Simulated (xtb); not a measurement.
# GFN2-xTB run of C3H6GeN (SMILES N=C/[C]=[CH]\[GeH3])

What is the vertical doublet–quartet gap of C3H6GeN at GFN2-xTB? 

Program for the calculation: xtb 6.7.1.

15 further runs of the same task are left out: 15 set aside as unsound or not needed.

### 1 The system as given

The species is C3H6GeN (11 atoms), meant as a doublet with charge 0. As SMILES, `N=C/[C]=[CH]\[GeH3]`. Geometry: a GFN2-xTB relaxation, a rough one for these elements and not checked as a minimum. This is one conformer, not always the lowest.

Bond lengths: N1–C2 1.298 Å, C2–C3 1.365 Å, C3–C4 1.284 Å, C4–Ge5 1.975 Å, N1–H6 1.020 Å, C2–H7 1.089 Å, C4–H8 1.086 Å, Ge5–H9 1.499 Å, Ge5–H10 1.491 Å, Ge5–H11 1.498 Å. Some angles: N1–C2–C3 126.6°, C2–C3–C4 169.4°, C3–C4–Ge5 124.0°, N1–C2–H7 115.8°, C3–C2–H7 117.6°, C2–N1–H6 113.3°, C3–C4–H8 122.6°, Ge5–C4–H8 113.4°, C4–Ge5–H9 109.0°, C4–Ge5–H10 111.1°.

### 2 Energy and forces at GFN2-xTB

xcontrol reads:

```
$chrg 0
$spin 1
$end
```

coord reads:

```
$coord
      1.488140425882      2.461784017072      4.522908301202  n
      1.535780421483      0.221570388112      3.526285640335  c
     -0.076458319002     -0.699217563373      1.736715000315  c
     -1.443486197557     -1.223559871173     -0.197249612888  c
     -0.487001319577     -0.415361802193     -3.713330732151  ge
      0.074814257274      3.575248444224      3.830720519013  h
      2.995839517153     -1.042675286524      4.235121909683  h
     -3.240596844815     -2.201171887225     -0.047148666809  h
     -2.493833772146      1.218722172294     -4.863323565292  h
      1.995909835568      0.914249499094     -3.811596490631  h
     -0.349089107002     -2.809588110310     -5.219083405514  h
$end
```

Launch:

```bash
$ xtb coord --json -I xcontrol --grad --gfn 2 > run.log
```

The program printed:

```text
* xtb version 6.7.1
[...]
          :  # basis functions                  32          :
[...]
          :  # electrons                        27          :
[...]
          :  Hamiltonian                  GFN2-xTB          :
[...]
          :  net charge                          0          :
          :  unpaired electrons                  1          :
[...]
   *** convergence criteria satisfied after 13 iterations ***
[...]
         ::                     SUMMARY                     ::
         :::::::::::::::::::::::::::::::::::::::::::::::::::::
         :: total energy             -14.180522362460 Eh    ::
         :: gradient norm              0.000931350800 Eh/a0 ::
         :: HOMO-LUMO gap              3.002555786162 eV    ::
         ::.................................................::
         :: SCC energy               -14.398670319177 Eh    ::
         :: -> isotropic ES            0.010372674938 Eh    ::
         :: -> anisotropic ES          0.001824723549 Eh    ::
         :: -> anisotropic XC          0.015588826436 Eh    ::
         :: -> dispersion             -0.006161987268 Eh    ::
         :: repulsion energy           0.218147956717 Eh    ::
         :: add. restraining           0.000000000000 Eh    ::
         :: total charge              -0.000000000000 e     ::
         :::::::::::::::::::::::::::::::::::::::::::::::::::::
[...]
        14        1.0000           -0.3382926              -9.2054 (HOMO)
        15                         -0.2279507              -6.2029 (LUMO)
[...]
     #   Z          covCN         q      C6AA      α(0)
     1   7          1.778    -0.324    29.228     8.006
     2   6          2.816     0.080    26.196     8.386
     3   6          1.995    -0.023    31.647     9.085
     4   6          2.792    -0.075    29.863     8.952
     5  32          3.727     0.106   169.661    23.384
     6   1          0.860     0.128     1.562     1.958
     7   1          0.925     0.052     2.299     2.371
     8   1          0.925     0.077     2.011     2.218
     9   1          0.938    -0.008     3.199     2.796
    10   1          0.940    -0.004     3.125     2.764
    11   1          0.938    -0.009     3.214     2.803
[...]
molecular dipole:
                 x           y           z       tot (Debye)
 q only:       -0.370      -0.471      -0.797
   full:       -0.647      -0.642      -0.952       3.349
molecular quadrupole (traceless):
[...]
          | TOTAL ENERGY              -14.180522362460 Eh   |
          | GRADIENT NORM               0.000931350800 Eh/α |
          | HOMO-LUMO GAP               3.002555786162 eV   |
           -------------------------------------------------
[...]
```

Standard error:

```text
normal termination of xtb
```

It took 0.035 s on 1 thread of Arm Neoverse N1, shared host.

### 3 The quartet, same level

.CHRG reads:

```
0
```

.UHF reads:

```
3
```

struc.tmol reads:

```
$coord
      1.488140425882      2.461784017072      4.522908301202  n
      1.535780421483      0.221570388112      3.526285640335  c
     -0.076458319002     -0.699217563373      1.736715000315  c
     -1.443486197557     -1.223559871173     -0.197249612888  c
     -0.487001319577     -0.415361802193     -3.713330732151  ge
      0.074814257274      3.575248444224      3.830720519013  h
      2.995839517153     -1.042675286524      4.235121909683  h
     -3.240596844815     -2.201171887225     -0.047148666809  h
     -2.493833772146      1.218722172294     -4.863323565292  h
      1.995909835568      0.914249499094     -3.811596490631  h
     -0.349089107002     -2.809588110310     -5.219083405514  h
$end
```

Launch:

```bash
$ xtb struc.tmol --grad --parallel 1 | tee run.log
```

The program printed:

```text
* xtb version 6.7.1
[...]
          :  # basis functions                  32          :
[...]
          :  # electrons                        27          :
[...]
          :  Hamiltonian                  GFN2-xTB          :
[...]
          :  net charge                          0          :
          :  unpaired electrons                  3          :
[...]
   *** convergence criteria satisfied after 19 iterations ***
[...]
         ::                     SUMMARY                     ::
         :::::::::::::::::::::::::::::::::::::::::::::::::::::
         :: total energy             -13.995037631143 Eh    ::
         :: gradient norm              0.239376330780 Eh/a0 ::
         :: HOMO-LUMO gap              0.556883651170 eV    ::
         ::.................................................::
         :: SCC energy               -14.213185587860 Eh    ::
         :: -> isotropic ES            0.005602031817 Eh    ::
         :: -> anisotropic ES          0.002106538781 Eh    ::
         :: -> anisotropic XC          0.009064084688 Eh    ::
         :: -> dispersion             -0.006192260932 Eh    ::
         :: repulsion energy           0.218147956717 Eh    ::
         :: add. restraining           0.000000000000 Eh    ::
         :: total charge               0.000000000000 e     ::
         :::::::::::::::::::::::::::::::::::::::::::::::::::::
[...]
        15        1.0000           -0.2078167              -5.6550 (HOMO)
        16        0.0000           -0.1873516              -5.0981 (LUMO)
[...]
     #   Z          covCN         q      C6AA      α(0)
     1   7          1.778    -0.242    27.132     7.714
     2   6          2.816     0.072    26.382     8.416
     3   6          1.995    -0.073    33.028     9.281
     4   6          2.792    -0.087    30.175     8.998
     5  32          3.727     0.095   169.915    23.401
     6   1          0.860     0.161     1.329     1.806
     7   1          0.925     0.047     2.353     2.399
     8   1          0.925     0.068     2.112     2.273
     9   1          0.938    -0.010     3.229     2.809
    10   1          0.940    -0.019     3.414     2.889
    11   1          0.938    -0.011     3.257     2.821
[...]
molecular dipole:
                 x           y           z       tot (Debye)
 q only:       -0.239      -0.081      -0.308
   full:       -0.412      -0.106      -0.411       1.503
molecular quadrupole (traceless):
[...]
          | TOTAL ENERGY              -13.995037631143 Eh   |
          | GRADIENT NORM               0.239376330780 Eh/α |
          | HOMO-LUMO GAP               0.556883651170 eV   |
           -------------------------------------------------
[...]
```

Standard error:

```text
normal termination of xtb
```

Run time: 0.04 s. Hardware: 1 thread of Arm Neoverse N1, shared host.

### 4 What came out

At GFN2-xTB:

| quantity | value |
| --- | --- |
| doublet: total energy | -14.18052 Eh |
| doublet: dipole moment | 3.35 D |
| doublet: HOMO energy (partly filled) | -9.21 eV |
| doublet: LUMO energy | -6.20 eV |
| doublet: dispersion energy | -16.18 kJ/mol |
| doublet: largest force on an atom | 0.029 eV/Å |
| doublet: mean polarisability (D4 model) | 72.7 bohr³ |
| quartet: total energy | -13.99504 Eh |
| quartet: dipole moment | 1.50 D |
| quartet: HOMO energy (partly filled) | -5.66 eV |
| quartet: LUMO energy | -5.10 eV |
| quartet: dispersion energy | -16.26 kJ/mol |
| quartet: largest force on an atom | 8.607 eV/Å |
| quartet: mean polarisability (D4 model) | 72.8 bohr³ |
| vertical energy of the quartet above the doublet | 5.047 eV |

The method runs without spin polarisation, so open shells lack the exchange term that lowers high spin: such gaps come out too high and can have the wrong sign. At this shape the quartet lies 5.05 eV (487 kJ/mol) above the doublet. Mulliken charges (quartet) run from -0.24 on N1 to +0.16 on H6.
